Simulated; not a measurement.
# AcS (zincblende): response to moved atoms and strain, part 2 of 2

How does AcS (zincblende) push back when it is distorted? Each run changes the relaxed cell in one way. The cell was built by placing the elements on the sites of a structure type; the runs don't test whether it is the stable form.

DFT PBE, scalar-relativistic, plane waves, PAW.

### 4 Strain e2 = +0.03, atoms carried along

Contents of input.yaml:

```yaml
crystal:
  lattice:
    - [0.0, 3.4847361919, 3.3832390213]
    - [3.3832390213, 0.0, 3.3832390213]
    - [3.3832390213, 3.4847361919, 0.0]
  atoms:
    - { symbol: Ac, position: [0.0, 0.0, 0.0] }
    - { symbol: S, position: [0.25, 0.25, 0.25] }
basis:
  ecutwfc: 600
  ecutrho_ratio: 5
kpoints:
  mp_grid: { grid: [10, 10, 10] }
hamiltonian:
  xc: pbe
scf:
  occupations: { method: gaussian, width: 0.05 }
output:
  forces: true
  stress: true
  eigenvalues: true
```

On the command line:

```bash
> dft run input.yaml --threads 2 --pin off --max-ram 3072MiB --backend cpu --events-out ev --progress --plain --runs-dir out
```

The program printed, shortened:

```text
Warning: RAYON_NUM_THREADS=2 ignored (pool sized by the plan → 2); use --threads N
[...]
Pseudopotentials: kind: paw
Pseudopotential: Ac, paw, valence charge 21, recommended cutoff 590 eV (normal), Ac.paw
Pseudopotential: S, paw, valence charge 6, recommended cutoff 420 eV (normal), S.paw
Functional definition: PBE
[...]
Crystal: 2 atoms, lattice volume = 79.775 Å³
Basis set: ecut = 600 eV, 2693 PW (Γ), exchange–correlation on 90×90×90 points (8 copies of the dense FFT grid, shifted against one another)
Bands: 18, of which v1, the nominal top of the filled ones, is band 14 counted from 1 (13 counted from 0)
Symmetry: 8 space group operations
Space group: I-4m2 (ITA 119), of the structure as read, at distance tolerance 4.3e-5 Å
k-points: 102 of 1000 (time reversal used)
[...]
SCF iter   1: F=—  HF=-16939.917671 eV  |F-HF|=—  |Δ(HF+E_count)|=         —  Δρ=2.24e-2  dr2=6.34e-1  ethr=3.10e-3  ⟨swp⟩=11.0  Hψ=14194  notcnv=0
[...]
SCF iter   9: F=-16939.736527 eV  HF=-16939.736527 eV  |F-HF|=2.39e-8  |Δ(HF+E_count)|=   3.74e-7  Δρ=2.92e-6  dr2=8.29e-9  ethr=3.70e-10  ⟨swp⟩=10.7  Hψ=11309  notcnv=0
[...]
SCF converged after 9 iterations
Free energy (F): -16939.736527 eV
[...]
E sigma→0 (E₀):  -16939.734818 eV
Entropy (-TS):   -0.003419 eV (-1.710 meV/atom)
Fermi energy:    8.890939 eV
[...]
--- Forces (eV/Å), atoms counted from 1 ---
  atom   1  Ac     0.00000000     0.00000000     0.00000000
  atom   2  S     -0.00000000    -0.00000000     0.00000000
[...]
--- Stress (GPa, compression-positive) ---
       -1.082161      -0.000000      -0.000000
       -0.000000      -1.570248       0.000000
       -0.000000       0.000000      -1.082161
  P = ⅓ Tr σ = -1.2449 GPa (-12.449 kbar)
--- Band table (eV; the first three rows and the last of 102) ---
  k-point 0: bands = ["-66.6486", "-66.6459", "-66.6329", "-66.6318", "-66.6318", "-27.4061", "-7.0734", "-7.0715", "-7.0715", "-4.7609", "4.4338", "4.4673", "4.4673", "7.6476", "10.3523", "10.6107", "11.5938", "11.8026"]
[...]
```

It took 12 s on 2 threads of Arm Neoverse V1, shared host; peak memory 0.6 GiB.

In short: volume 39.887 Å³/atom, pressure -1.24 GPa, metallic.

### 5 Strain e5 = +0.01, atoms carried along

Edit input.yaml of step 4 so:

```diff
@@ -2,5 +2,5 @@
   lattice:
-    - [0.0, 3.4847361919, 3.3832390213]
-    - [3.3832390213, 0.0, 3.3832390213]
-    - [3.3832390213, 3.4847361919, 0.0]
+    - [0.0169161951, 3.3832390213, 3.3832390213]
+    - [3.4001552164, 0.0, 3.4001552164]
+    - [3.3832390213, 3.3832390213, 0.0169161951]
   atoms:
```

On the command line:

```bash
> dft run input.yaml --threads 2 --pin off --max-ram 3072MiB --backend cpu --events-out ev --progress --plain --runs-dir out
```

The program printed, shortened:

```text
Warning: RAYON_NUM_THREADS=2 ignored (pool sized by the plan → 2); use --threads N
[...]
[... 4 set-up lines as earlier in the session ...]
[...]
Crystal: 2 atoms, lattice volume = 77.449 Å³
Basis set: ecut = 600 eV, 2645 PW (Γ), exchange–correlation on 90×90×90 points (8 copies of the dense FFT grid, shifted against one another)
Bands: 18, of which v1, the nominal top of the filled ones, is band 14 counted from 1 (13 counted from 0)
[... 2 set-up lines as earlier in the session ...]
k-points: 171 of 1000 (time reversal used)
[...]
SCF iter   1: F=—  HF=-16939.942162 eV  |F-HF|=—  |Δ(HF+E_count)|=         —  Δρ=2.28e-2  dr2=6.51e-1  ethr=3.10e-3  ⟨swp⟩=10.6  Hψ=23504  notcnv=0
[...]
SCF iter   9: F=-16939.747203 eV  HF=-16939.747203 eV  |F-HF|=2.05e-8  |Δ(HF+E_count)|=   3.37e-7  Δρ=2.87e-6  dr2=6.93e-9  ethr=3.70e-10  ⟨swp⟩=10.6  Hψ=19834  notcnv=0
[...]
SCF converged after 9 iterations
Free energy (F): -16939.747203 eV
[...]
E sigma→0 (E₀):  -16939.745476 eV
Entropy (-TS):   -0.003454 eV (-1.727 meV/atom)
Fermi energy:    9.211433 eV
[...]
--- Forces (eV/Å), atoms counted from 1 ---
  atom   1  Ac     0.00000000     0.06790408    -0.00000000
  atom   2  S      0.00000000    -0.06788542     0.00000000
[...]
--- Stress (GPa, compression-positive) ---
        0.006000      -0.000000      -0.326284
       -0.000000       0.006478       0.000000
       -0.326284       0.000000       0.006000
  P = ⅓ Tr σ = 0.0062 GPa (0.062 kbar)
--- Band table (eV; the first three rows and the last of 171) ---
  k-point 0: bands = ["-66.1990", "-66.1990", "-66.1849", "-66.1841", "-66.1834", "-26.9793", "-6.6650", "-6.6648", "-6.6639", "-4.5185", "4.6852", "4.6935", "4.7022", "7.9864", "10.8337", "10.8345", "12.0828", "12.1022"]
[...]
```

It took 19 s on 2 threads of Arm Neoverse V1, shared host; peak memory 0.71 GiB.

This gives: volume 38.725 Å³/atom, pressure 0.01 GPa, no gap.

Forces on the atoms, as numbers:

```csv
atom,x (eV/Å),y (eV/Å),z (eV/Å)
Ac1,0.000,0.068,0.000
S2,0.000,-0.068,0.000
```

### 6 All atoms moved at random (σ = 0.1 Å), cell strained at random (1 %)

Contents of input.yaml:

```yaml
crystal:
  lattice:
    - [-0.0155225901, 3.3578093485, 3.4074280876]
    - [3.3482598036, -0.0070529335, 3.3989584311]
    - [3.3579714917, 3.3590513799, -0.0167646215]
  atoms:
    - { symbol: Ac, position: [-0.0066896742, -0.0173299958, 0.0255477745] }
    - { symbol: S, position: [0.2566896742, 0.2673299958, 0.2244522255] }
basis:
  ecutwfc: 600
  ecutrho_ratio: 5
kpoints:
  mp_grid: { grid: [10, 10, 10] }
hamiltonian:
  xc: pbe
scf:
  occupations: { method: gaussian, width: 0.05 }
output:
  forces: true
  stress: true
  eigenvalues: true
```

On the command line:

```bash
> dft run input.yaml --threads 2 --pin off --max-ram 3072MiB --backend cpu --events-out ev --progress --plain --runs-dir out
```

The program printed, shortened:

```text
Warning: RAYON_NUM_THREADS=2 ignored (pool sized by the plan → 2); use --threads N
[...]
[... 4 set-up lines as earlier in the session ...]
[...]
Crystal: 2 atoms, lattice volume = 77.094 Å³
Basis set: ecut = 600 eV, 2641 PW (Γ), exchange–correlation on 90×90×90 points (8 copies of the dense FFT grid, shifted against one another)
Bands: 18, of which v1, the nominal top of the filled ones, is band 14 counted from 1 (13 counted from 0)
Symmetry: 1 space group operations
Space group: P1 (ITA 1), of the structure as read, at distance tolerance 4.3e-5 Å
k-points: 504 of 1000 (time reversal used)
[...]
SCF iter   1: F=—  HF=-16939.880229 eV  |F-HF|=—  |Δ(HF+E_count)|=         —  Δρ=2.35e-2  dr2=6.90e-1  ethr=3.10e-3  ⟨swp⟩=11.1  Hψ=71127  notcnv=0
[...]
SCF iter   9: F=-16939.665943 eV  HF=-16939.665942 eV  |F-HF|=3.59e-8  |Δ(HF+E_count)|=   2.77e-7  Δρ=5.61e-6  dr2=2.23e-8  ethr=3.70e-10  ⟨swp⟩=10.6  Hψ=56611  notcnv=0
[...]
SCF converged after 9 iterations
Free energy (F): -16939.665943 eV
[...]
E sigma→0 (E₀):  -16939.664579 eV
Entropy (-TS):   -0.002726 eV (-1.363 meV/atom)
Fermi energy:    9.223751 eV
[...]
--- Forces (eV/Å), atoms counted from 1 ---
  atom   1  Ac     0.01291271    -0.45382367     0.55965808
  atom   2  S     -0.01292510     0.45377713    -0.55960789
[...]
--- Stress (GPa, compression-positive) ---
        1.115943      -2.119711       1.848816
       -2.119711       0.971426       0.273592
        1.848816       0.273592       0.659527
  P = ⅓ Tr σ = 0.9156 GPa (9.156 kbar)
--- Band table (eV; the first three rows and the last of 504) ---
  k-point 0: bands = ["-66.1156", "-66.1134", "-66.1078", "-66.0921", "-66.0869", "-26.9069", "-6.6756", "-6.6150", "-6.5671", "-4.4625", "4.6854", "4.7042", "4.8723", "8.0089", "10.8280", "10.9471", "11.8215", "12.2202"]
[...]
```

Run time: 56 s. Hardware: 2 threads of Arm Neoverse V1, shared host; peak memory 1.3 GiB.

In short: volume 38.547 Å³/atom, pressure 0.92 GPa, no gap.

Forces on the atoms, as numbers:

```csv
atom,x (eV/Å),y (eV/Å),z (eV/Å)
Ac1,0.013,-0.454,0.560
S2,-0.013,0.454,-0.560
```

### 7 All atoms moved at random (σ = 0.06 Å), cell strained at random (1 %)

Contents of input.yaml:

```yaml
crystal:
  lattice:
    - [-0.0183739402, 3.3962930917, 3.3440013324]
    - [3.3569876843, 0.0161548545, 3.3094725377]
    - [3.3744989205, 3.3792755332, -0.0013563817]
  atoms:
    - { symbol: Ac, position: [0.003109503, 0.0127091988, -0.010191829] }
    - { symbol: S, position: [0.246890497, 0.2372908012, 0.260191829] }
basis:
  ecutwfc: 600
  ecutrho_ratio: 5
kpoints:
  mp_grid: { grid: [10, 10, 10] }
hamiltonian:
  xc: pbe
scf:
  occupations: { method: gaussian, width: 0.05 }
output:
  forces: true
  stress: true
  eigenvalues: true
```

On the command line:

```bash
> dft run input.yaml --threads 2 --pin off --max-ram 3072MiB --backend cpu --events-out ev --progress --plain --runs-dir out
```

The program printed, shortened:

```text
Warning: RAYON_NUM_THREADS=2 ignored (pool sized by the plan → 2); use --threads N
[...]
[... 4 set-up lines as earlier in the session ...]
[...]
Crystal: 2 atoms, lattice volume = 75.903 Å³
Basis set: ecut = 600 eV, 2567 PW (Γ), exchange–correlation on 90×90×90 points (8 copies of the dense FFT grid, shifted against one another)
Bands: 18, of which v1, the nominal top of the filled ones, is band 14 counted from 1 (13 counted from 0)
[... 1 set-up line as earlier in the session ...]
Space group: P1 (ITA 1), of the structure as read, at distance tolerance 4.2e-5 Å
k-points: 504 of 1000 (time reversal used)
[...]
SCF iter   1: F=—  HF=-16939.926545 eV  |F-HF|=—  |Δ(HF+E_count)|=         —  Δρ=2.33e-2  dr2=6.73e-1  ethr=3.10e-3  ⟨swp⟩=11.1  Hψ=70952  notcnv=0
[...]
SCF iter   9: F=-16939.717875 eV  HF=-16939.717875 eV  |F-HF|=2.48e-8  |Δ(HF+E_count)|=   2.88e-7  Δρ=4.46e-6  dr2=1.36e-8  ethr=3.70e-10  ⟨swp⟩=10.5  Hψ=57370  notcnv=0
[...]
SCF converged after 9 iterations
Free energy (F): -16939.717875 eV
[...]
E sigma→0 (E₀):  -16939.716289 eV
Entropy (-TS):   -0.003171 eV (-1.586 meV/atom)
Fermi energy:    9.438371 eV
[...]
--- Forces (eV/Å), atoms counted from 1 ---
  atom   1  Ac     0.05298403     0.10175646    -0.43737533
  atom   2  S     -0.05297043    -0.10175450     0.43731565
[...]
--- Stress (GPa, compression-positive) ---
        1.111324       1.672404      -0.367306
        1.672404       1.089273      -0.182983
       -0.367306      -0.182983       1.212931
  P = ⅓ Tr σ = 1.1378 GPa (11.378 kbar)
--- Band table (eV; the first three rows and the last of 504) ---
  k-point 0: bands = ["-65.8915", "-65.8886", "-65.8808", "-65.8726", "-65.8688", "-26.6880", "-6.4279", "-6.3933", "-6.3561", "-4.3381", "4.8455", "4.8530", "4.9250", "8.2122", "10.9978", "11.1491", "12.1644", "12.4199"]
[...]
```

Wall time 54 s (2 threads of Arm Neoverse V1, shared host); peak memory 1.3 GiB.

This gives: volume 37.951 Å³/atom, pressure 1.14 GPa, metallic.

Forces on the atoms, as numbers:

```csv
atom,x (eV/Å),y (eV/Å),z (eV/Å)
Ac1,0.053,0.102,-0.437
S2,-0.053,-0.102,0.437
```

### 8 The distortions side by side

What follows sums up all 2 parts.

| change | change of free energy (meV/atom) | largest force (eV/Å) | largest change of stress (GPa) |
| --- | --- | --- | --- |
| atom 2 (S) moved 0.12 Å along z | 13.93 | 0.465 | 1.68 |
| atom 2 (S) moved 0.05 Å along x | 2.40 | 0.192 | 0.70 |
| strain e2 = +0.03, atoms carried along | 5.73 | 0.000 | 1.57 |
| strain e5 = +0.01, atoms carried along | 0.39 | 0.068 | 0.33 |
| all atoms moved at random (σ = 0.1 Å), cell strained at random (1 %) | 41.02 | 0.721 | 2.12 |
| all atoms moved at random (σ = 0.06 Å), cell strained at random (1 %) | 15.06 | 0.452 | 1.67 |

Moving atom 2 by 0.12 Å meets a restoring force of 0.465 eV/Å along the move, a force constant of about 3.9 eV/Å². Moving atom 2 by 0.05 Å meets a restoring force of 0.192 eV/Å along the move, a force constant of about 3.8 eV/Å². The strain e2 = +0.03 changes that stress component by -1.57 GPa (compression positive), a ratio of 52 GPa; that is a secant over a finite strain with the atoms carried along, not the elastic constant. The strain e5 = +0.01 changes that stress component by -0.33 GPa (compression positive), a ratio of 33 GPa; that is a secant over a finite strain with the atoms carried along, not the elastic constant. No change lowers the energy by more than 0.5 meV/atom; other distortions weren't tried. Spin–orbit coupling is left out, though the cell holds Ac; in elements this heavy it can shift levels and gaps by tenths of an eV. Spin polarisation wasn't allowed in this run.
